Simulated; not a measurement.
**[BF4]− (SMILES F[B-](F)(F)F) at 6 levels**

We compute a comparison of 6 runs (B2PLYP/aug-cc-pVDZ, B3LYP/aug-cc-pVDZ, CAM-B3LYP/aug-cc-pVDZ, HSE06/aug-cc-pVDZ, PBE0/aug-cc-pVDZ, wB97M-V/aug-cc-pVDZ) of [BF4]−. 

Program for the calculation: unnamed code.

## 1. The molecule

[BF4]−: 5 atoms, total charge -1, spin state singlet. As SMILES, `F[B-](F)(F)F`. The F1–B2 distance was set to 2.108 Å, away from the relaxed value. At this shape a bond of the SMILES string is far longer than usual.

Bond lengths: B2–F3 1.406 Å, B2–F4 1.406 Å, B2–F5 1.406 Å. Angles: F3–B2–F4 109.5°, F3–B2–F5 109.5°, F4–B2–F5 109.5°.

## 2. The energy at B2PLYP/aug-cc-pVDZ (run 1)

Input file molecule.yaml:

```yaml
crystal:
  periodic: [false, false, false]
  atoms:
    - symbol: F
      position_ang: [-0.085652, -0.060301, 2.105996]
    - symbol: B
      position_ang: [0.000000, 0.000000, 0.000100]
    - symbol: F
      position_ang: [0.948900, -0.931000, -0.457200]
    - symbol: F
      position_ang: [-1.262500, -0.319100, -0.529700]
    - symbol: F
      position_ang: [0.370700, 1.290300, -0.417200]
basis:
  gaussian:
    orbitals: aug-cc-pVDZ
total_charge: -1
hamiltonian:
  xc: {name: B2PLYP}
correlation:
  frozen_orbitals: {B: 1, F: 1}
accuracy: high
output: {orbitals: {seedname: orbitals}}
```

Started as:

```
$ dft run molecule.yaml --threads 1 --pin off --max-ram 3480MiB --events-out events.jsonl --progress --plain --runs-dir runs
```

Output:

```text
Warning: RAYON_NUM_THREADS=1 ignored (pool sized by the plan → 1); use --threads N
Functional definition: B2PLYP
  name "B2PLYP"
  parameter a = 0.53
  parameter c = 0.27
  exchange = (1 - a)*b88_x + a*exact_x
  correlation = (1 - c)*lyp_c + c*(mp2_os + mp2_ss)
2331 factors; integrals over basis functions are off by at most 2.8e-9 eV
mean field evaluation 1: about -11533.6759 eV, gradient 2.8e1 eV
mean field evaluation 2: about -11533.8068 eV, gradient 2.9e1 eV
mean field evaluation 4: about -11535.5404 eV, gradient 4.9e0 eV
mean field evaluation 8: about -11535.5875 eV, gradient 5.4e-1 eV
mean field evaluation 16: about -11535.5880 eV, gradient 5.3e-5 eV
mean field -11535.58800708 eV, -423.9250401576 hartree, gradient 4.5e-8 eV, S^2 0.000000; 0 other end points of the search recorded, 0 dependent functions left out
5 core orbitals not correlated: weight in the atoms' cores, before any rotation towards them, 1.000 or more for the frozen orbitals, at most 0.000 for the correlated occupied ones
reference -11535.58803141 eV, -423.9250410519 hartree; 16, 16 occupied and 94, 94 virtual orbitals, 2331 factors
second order -30.68173842 eV of doubles, -0.00000000 eV of singles
Total energy: -11543.87210078 eV, -424.2294749862 hartree
```

Run time: 6.6 s. Hardware: 1 thread of AMD EPYC 9R45 (Zen 5), shared host; peak memory 0.42 GiB.

## 3. The energy at B3LYP/aug-cc-pVDZ (run 2)

Input file run.yaml:

```yaml
basis:
  gaussian:
    orbitals: aug-cc-pVDZ
crystal:
  periodic: [false, false, false]
  atoms:
    - {symbol: F, position_ang: [-0.085652, -0.060301, 2.105996]}
    - {symbol: B, position_ang: [0.000000, 0.000000, 0.000100]}
    - {symbol: F, position_ang: [0.948900, -0.931000, -0.457200]}
    - {symbol: F, position_ang: [-1.262500, -0.319100, -0.529700]}
    - {symbol: F, position_ang: [0.370700, 1.290300, -0.417200]}
total_charge: -1
accuracy: high
output: {orbitals: {seedname: orbitals}}
hamiltonian:
  xc: {name: B3LYP}
```

Started as:

```
$ dft run run.yaml --threads 1 --pin off --max-ram 3480MiB --events-out events.jsonl --progress --plain --runs-dir runs
```

Output:

```text
Warning: RAYON_NUM_THREADS=1 ignored (pool sized by the plan → 1); use --threads N
Functional definition: B3LYP
  name "B3LYP"
  parameter a0 = 0.2
  parameter ax = 0.72
  parameter ac = 0.81
  exchange = (1 - a0 - ax)*slater_x + ax*b88_x + a0*exact_x
  correlation = (1 - ac)*vwn_rpa_c + ac*lyp_c
2331 factors; integrals over basis functions are off by at most 2.8e-9 eV
mean field evaluation 1: about -11550.5193 eV, gradient 2.4e1 eV
mean field evaluation 2: about -11546.0244 eV, gradient 5.8e1 eV
mean field evaluation 4: about -11551.6916 eV, gradient 2.4e0 eV
mean field evaluation 8: about -11551.7772 eV, gradient 7.6e-2 eV
mean field evaluation 16: about -11551.7772 eV, gradient 7.4e-6 eV
mean field -11551.77716829 eV, -424.5199808588 hartree, gradient 8.4e-8 eV, S^2 0.000000; 0 other end points of the search recorded, 0 dependent functions left out
reference -11551.77720585 eV, -424.5199822393 hartree; 21, 21 occupied and 94, 94 virtual orbitals, 2331 factors
Total energy: -11551.77720585 eV, -424.5199822393 hartree
```

It took 4.2 s on 1 thread of AMD EPYC 9R45 (Zen 5), shared host; peak memory 0.42 GiB.

Runs 3 to 5 aren't shown in full; the table further down has their settings and results.

## 4. A single-point energy at wB97M-V/aug-cc-pVDZ (run 6)

Input file job.yaml:

```yaml
crystal:
  periodic: [false, false, false]
  atoms:
    - symbol: F
      position_ang: [-0.085652, -0.060301, 2.105996]
    - symbol: B
      position_ang: [0.000000, 0.000000, 0.000100]
    - symbol: F
      position_ang: [0.948900, -0.931000, -0.457200]
    - symbol: F
      position_ang: [-1.262500, -0.319100, -0.529700]
    - symbol: F
      position_ang: [0.370700, 1.290300, -0.417200]
basis:
  gaussian: {orbitals: aug-cc-pVDZ}
total_charge: -1
hamiltonian: {xc: {name: wB97M-V}}
accuracy: high
output: {orbitals: {seedname: orbitals}}
```

Started as:

```
$ dft run job.yaml --threads 1 --pin off --max-ram 3480MiB --events-out events.jsonl --progress --plain --runs-dir runs
```

Output, shortened:

```text
Warning: RAYON_NUM_THREADS=1 ignored (pool sized by the plan → 1); use --threads N
Functional definition: wB97M-V
  name "wB97M-V"
[...]
  gx(w, u) = 1 - cx + cx01*u + cx10*w
  gss(w, u) = css00 + css04*u^4 + css10*w + css20*w^2 + css43*w^4*u^3
  gos(w, u) = cos00 + cos10*w + (cos20 + cos21*u)*w^2 + (cos60 + cos61*u)*w^6
[...]
      + integral(e_c_pw_mod_opposite_spin*gos(b97_w_opposite, b97_u_opposite)) + vv10(b, c)
2331 factors; integrals over basis functions are off by at most 2.8e-9 eV
447 factors; integrals over basis functions are off by at most 1.6e-9 eV
[...]
mean field -11549.06383476 eV, -424.4202676910 hartree, gradient 1.8e-8 eV, S^2 0.000000; 0 other end points of the search recorded, 0 dependent functions left out
reference -11549.06383937 eV, -424.4202678603 hartree; 21, 21 occupied and 94, 94 virtual orbitals, 2331 factors
Total energy: -11549.06383937 eV, -424.4202678603 hartree
```

It took 28 s on 1 thread of AMD EPYC 9R45 (Zen 5), shared host; peak memory 0.69 GiB.

## 5. The series

```tsv
run	level	frozen core orbitals	energy (Eh)	HOMO energy (eV)	LUMO energy (eV)	HOMO–LUMO gap (eV)	wall time
1	B2PLYP/aug-cc-pVDZ	5	-424.229475	-5.41	4.33	9.74	6.6 s
2	B3LYP/aug-cc-pVDZ	–	-424.519982	-3.20	3.74	6.94	4.2 s
3	CAM-B3LYP/aug-cc-pVDZ	–	-424.415695	-5.09	4.32	9.41	4.5 s
4	HSE06/aug-cc-pVDZ	–	-424.080757	-3.04	3.73	6.77	4.8 s
5	PBE0/aug-cc-pVDZ	–	-424.097795	-3.46	3.99	7.45	3.9 s
6	wB97M-V/aug-cc-pVDZ	–	-424.420268	-6.08	4.34	10.42	28 s
```

## 6. What came out

| quantity | value |
| --- | --- |
| run 6: total energy | -424.42027 Eh |
| run 6: HOMO energy | -6.08 eV |
| run 6: LUMO energy | 4.34 eV |
| run 6: HOMO–LUMO gap (to an unbound level, set by the basis) | 10.42 eV |

**Reading.** The HOMO–LUMO gap runs from 6.77 eV (HSE06/aug-cc-pVDZ) to 10.42 eV (wB97M-V/aug-cc-pVDZ). The empty levels of an anion lie above zero and hang on the basis. Totals of different functionals can't be ranked against each other. All runs together took 52 s, the longest 28 s.
